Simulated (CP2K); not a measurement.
**CH3BeF (BeMeF) at GFN2-xTB**

What is the energy change on altering one bond length of CH3BeF (BeMeF) at GFN2-xTB? 

The calculation is run with CP2K 2026.2.

3 further runs of the same task are left out: 3 set aside as unsound or not needed.

## Step 1: The structure to begin with

CH3BeF: 6 atoms, total charge 0, spin state singlet. As SMILES, `[CH3][Be][F]`. Geometry: a GFN2-xTB relaxation, a rough one for these elements and not checked as a minimum.

Bond lengths: Be1–C2 1.721 Å, Be1–F6 1.377 Å, C2–H3 1.088 Å, C2–H4 1.089 Å, C2–H5 1.089 Å. Angles: C2–Be1–F6 179.4°, Be1–C2–H3 114.2°, Be1–C2–H4 113.8°, Be1–C2–H5 113.7°, H3–C2–H4 104.7°, H3–C2–H5 104.7°, H4–C2–H5 104.7°.

## Step 2: Energy and forces at GFN2-xTB

Contents of run.inp:

```
&GLOBAL
 PROJECT_NAME run
 RUN_TYPE ENERGY_FORCE
 PRINT_LEVEL MEDIUM
&END
&FORCE_EVAL
 METHOD QUICKSTEP
 &DFT
  CHARGE 0
  MULTIPLICITY 1
  &QS
   METHOD XTB
   EPS_DEFAULT 1.0E-10
   &XTB
    GFN_TYPE TBLITE
    &TBLITE
     METHOD GFN2
    &END
    CHECK_ATOMIC_CHARGES F
   &END
  &END
  &POISSON
   PERIODIC NONE
   POISSON_SOLVER ANALYTIC
  &END
  &SCF
   SCF_GUESS ATOMIC
   EPS_SCF 1.0E-07
   MAX_SCF 150
   ADDED_MOS 4
   &DIAGONALIZATION
    ALGORITHM STANDARD
   &END
   &MIXING
    METHOD DIRECT_P_MIXING
    ALPHA 0.4
   &END
   &SMEAR ON
    METHOD FERMI_DIRAC
    ELECTRONIC_TEMPERATURE [K] 300
   &END
  &END
  &PRINT
   &MOMENTS
    PERIODIC F
    REFERENCE COM
    MAX_MOMENT 1
   &END
   &MO ON
    ENERGIES T
    OCCUPATION_NUMBERS T
    NDIGITS 6
    &EACH
     QS_SCF 0
    &END
    ADD_LAST NUMERIC
   &END
   &HIRSHFELD OFF
   &END
  &END
 &END
 &SUBSYS
  &CELL
   ABC [angstrom] 9.5 9.7 11.5
   PERIODIC NONE
  &END
  &COORD
   Be     4.516270     4.827270     5.351945
   C      4.527770     4.820090     7.072445
   H      4.095690     5.709700     7.524835
   H      5.524540     4.746900     7.504205
   H      3.975460     3.990300     7.510715
   F      4.514940     4.820340     3.975165
  &END
 &END
 &PRINT
  &FORCES ON
  &END
 &END
&END
```

Command:

```bash
$ OMP_NUM_THREADS=1 cp2k.psmp -i run.inp > run.out 2>&1
```

Standard output:

```text
CP2K| version string:                                       CP2K version 2026.2
 CP2K| Input file name                                                   run.inp

 GLOBAL| Basis set file name                                           BASIS_SET
 GLOBAL| Potential file name                                           POTENTIAL
 GLOBAL| Coordinate file name                                      __STD_INPUT__
 GLOBAL| Method name                                                        CP2K
 GLOBAL| Project name                                                        run
 GLOBAL| Run type                                                   ENERGY_FORCE
 GLOBAL| FFT library                                                       FFTW3
 GLOBAL| Diagonalization library                                       ScaLAPACK
 GLOBAL| Global print level                                               MEDIUM
 GLOBAL| Total number of message passing processes                             1
 GLOBAL| Number of threads for this process                                    1
 GLOBAL| CPU model name                                            AMD EPYC 7571

 CELL| Volume [angstrom^3]:                                          1059.725000
 CELL| Vector a [angstrom]:       9.500     0.000     0.000   |a| =     9.500000
 CELL| Vector b [angstrom]:       0.000     9.700     0.000   |b| =     9.700000
 CELL| Vector c [angstrom]:       0.000     0.000    11.500   |c| =    11.500000
 CELL| Angle (b,c), alpha [degree]:                                    90.000000
 CELL| Angle (a,c), beta  [degree]:                                    90.000000
 CELL| Angle (a,b), gamma [degree]:                                    90.000000
 CELL| Numerically orthorhombic:                                             YES
 CELL| Periodicity                                                          NONE

 GENERATE|  Preliminary Number of Bonds generated:                             0
 GENERATE|  Achieved consistency in connectivity generation.

                  #####   #####        #     #   #     #       #
                 #     # #     #      #    ##### #     #   # #####  ####
                 #     # #           #       #   ###   #       #   #    #
                 #     #  #####     #        #   #  #  #   #   #   ######
                 #   # #       #   #         #   #   # #   #   #   #
                 #    #  #     #  #          #   #  #  # # #   #    #   #
                  #### #  #####  #           #   ###   ##  #   #     ###

                                   GFN2-xTB
                                 Version 0.0

 xTB| Parameter file                                             xTB1_parameters
 xTB| Basis expansion STO-NG                                                   6
 xTB| Basis expansion STO-NG for Hydrogen                                      4
 xTB| Repulsive pair potential accuracy                               0.1000E-09
 xTB| Repulsive enhancement factor                                      0.000000
 xTB| Halogen interaction potential                                            T
 xTB| Halogen interaction potential cutoff radius                         20.000
 xTB| Nonbonded interactions                                                   F
 xTB| vdW potential type:                                              DFTD3(BJ)
 xTB| D3 Dispersion: Parameter                                         dftd3.dat
 xTB| Huckel constants ks kp kd                        1.850     2.250     2.000
 xTB| Huckel constants ksp k2sh                                  2.080     2.850
 xTB| Mataga-Nishimoto exponent                                            2.000
 xTB| Repulsion potential exponent                                         1.500
 xTB| Coordination number scaling kcn(s) kcn(p) kc     0.006    -0.003    -0.005
 xTB| Electronegativity scaling                                           -0.007
 xTB| Halogen potential scaling kxr kx2                          1.300     0.440
 xTB| SCC mixer:                                                       AUTO
 xTB| tblite accuracy:                                                 1.000E+00
 xTB| tblite SCC mixer damping:                                            0.400
 xTB| tblite SCC mixer iterations:                                           250
 xTB| tblite SCC mixer memory:                                               250
 xTB| tblite SCC mixer solver:                                         GVD
 xTB| tblite SCC mixer omega0:                                         1.000E-02
 xTB| tblite SCC mixer min weight:                                     1.000E+00
 xTB| tblite SCC mixer max weight:                                     1.000E+05
 xTB| tblite SCC mixer weight factor:                                  1.000E-02

 ATOMIC KIND INFORMATION

  1. Atomic kind: Be                                    Number of atoms:       1

     Orbital Basis Set                                                 Be_STO-4G

       Number of orbital shell sets:                                           2
       Number of orbital shells:                                               2
       Number of primitive Cartesian functions:                                8
       Number of Cartesian basis functions:                                    4
       Number of spherical basis functions:                                    4
       Norm type:                                                              3

     AE Potential information for                                      Beryllium
       Gaussian exponent of the core charge distribution:               2.469136
       Electronic configuration (s p d ...):                       2   0   0   0

[... 117 lines left out ...]
  Step     Update method      Time    Convergence         Total energy    Change
[... 29 lines left out ...]
  *** SCF run converged in    27 steps ***

  Core Hamiltonian energy:                                     -9.18635470066777
  Repulsive potential energy:                                   0.08143583212644
  Electrostatic energy:                                        -0.01628079258404
  Self-consistent dispersion energy:                           -0.00123656355904
  Non-self consistent dispersion energy:                        0.00000011272856
  Correction for halogen bonding:                               0.00000000000000
  Electronic entropic energy:                                  -0.00000000000000
  Fermi energy:                                                -0.20718396581559

  Total energy:                                                -9.12243611195585
  Total energy (extrapolated to T->0):                         -9.12243611195585

 MULLIKEN POPULATION ANALYSIS

  # Atom   Element   Kind        Atomic population                    Net charge
       1     Be         1                 1.421378                      0.578622
       2     C          2                 4.293991                     -0.293991
       3     H          3                 0.962529                      0.037471
       4     H          3                 0.962894                      0.037106
       5     H          3                 0.962955                      0.037045
       6     F          4                 7.396253                     -0.396253
 # Total charge                          16.000000                      0.000000

 TB_DIPOLE| Dipole type                                             non-periodic
 TB_DIPOLE| Ref. Point [Bohr]       8.54154233       9.11110766      10.15950749
 TB_DIPOLE| Moment [a.u.]          -0.00233259       0.00743513       0.53100354
 TB_DIPOLE| Moment [Debye]         -0.00592886       0.01889821       1.34967626
 TB_DIPOLE| Derivative [a.u.]       0.00000000       0.00000000       0.00000000

 MO| EIGENVALUES AND OCCUPATION NUMBERS
 MO|
 MO|  Index      Eigenvalue [a.u.]        Eigenvalue [eV]             Occupation
 MO|      1              -0.771703             -20.999116               2.000000
 MO|      2              -0.565745             -15.394717               2.000000
 MO|      3              -0.488689             -13.297915               2.000000
[... 11 lines of this table left out ...]
 MO|     15               0.723317              19.682453               0.000000
 MO| Sum:                                                              16.000000
 MO| E(Fermi):           -0.207184 a.u.         -5.637762 eV
 MO| Band gap:            0.226633 a.u.          6.166987 eV

 ENERGY| Total FORCE_EVAL ( QS ) energy [hartree]             -9.122436111955849

 FORCES| Atomic forces [hartree/bohr]
 FORCES|   Atom     x               y               z               |f|
 FORCES|      1  7.41706825E-05 -6.75445594E-05  1.53958163E-04   1.83757105E-04
 FORCES|      2  2.18555333E-04 -5.78827215E-04 -1.89198010E-04   6.46995568E-04
 FORCES|      3 -2.75204365E-04  4.68701640E-04  2.28345195E-04   5.89542363E-04
 FORCES|      4 -4.90254095E-06 -5.46309843E-06  2.44449365E-05   2.55232300E-05
 FORCES|      5  3.51398545E-05  1.17833726E-04  3.26735068E-05   1.27228748E-04
 FORCES|      6 -4.77589638E-05  6.52995067E-05 -2.50223791E-04   2.62976975E-04
 FORCES| Sum    -6.31547765E-18 -6.13658430E-17  7.97972799E-17
 FORCES| Total atomic force                                       1.00862569E-16

 MEMORY| Estimated peak process memory [MiB]                                 188

 -------------------------------------------------------------------------------
 ----                             MULTIGRID INFO                            ----
 -------------------------------------------------------------------------------
 total grid count     :           756              cutoff [a.u.]            1.00

 -------------------------------------------------------------------------------
 -                                                                             -
 -                                T I M I N G                                  -
 -                                                                             -
 -------------------------------------------------------------------------------
 SUBROUTINE                       CALLS  ASD         SELF TIME        TOTAL TIME
                                MAXIMUM       AVERAGE  MAXIMUM  AVERAGE  MAXIMUM
 CP2K                                 1  1.0    0.021    0.021    0.171    0.171
 qs_forces                            1  2.0    0.000    0.000    0.140    0.140
 qs_energies                          1  3.0    0.000    0.000    0.137    0.137
 scf_env_do_scf                       1  4.0    0.000    0.000    0.129    0.129
 scf_env_do_scf_inner_loop           27  5.0    0.011    0.011    0.129    0.129
 qs_scf_new_mos                      27  6.0    0.001    0.001    0.100    0.100
 cp_dbcsr_plus_fm_fm_t               29  7.9    0.001    0.001    0.041    0.041
 calculate_dm_sparse                 28  7.0    0.001    0.001    0.040    0.040
 copy_dbcsr_to_fm                    55  7.4    0.001    0.001    0.039    0.039
 qs_diis_b_step                      26  7.0    0.001    0.001    0.035    0.035
 dbcsr_multiply_generic              29  8.9    0.002    0.002    0.030    0.030
 dbcsr_desymmetrize_deep             55  8.4    0.001    0.001    0.024    0.024
 dbcsr_data_new                    2306 11.2    0.021    0.021    0.021    0.021
 dbcsr_complete_redistribute        113  9.2    0.006    0.006    0.017    0.017
 make_m2s                            58  9.9    0.001    0.001    0.016    0.016
 -------------------------------------------------------------------------------

 -------------------------------------------------------------------------------
```

Wall time 1.8 s (1 thread of AMD EPYC, shared host); peak memory 0.19 GiB.

(Continued in part 2 of 2.)
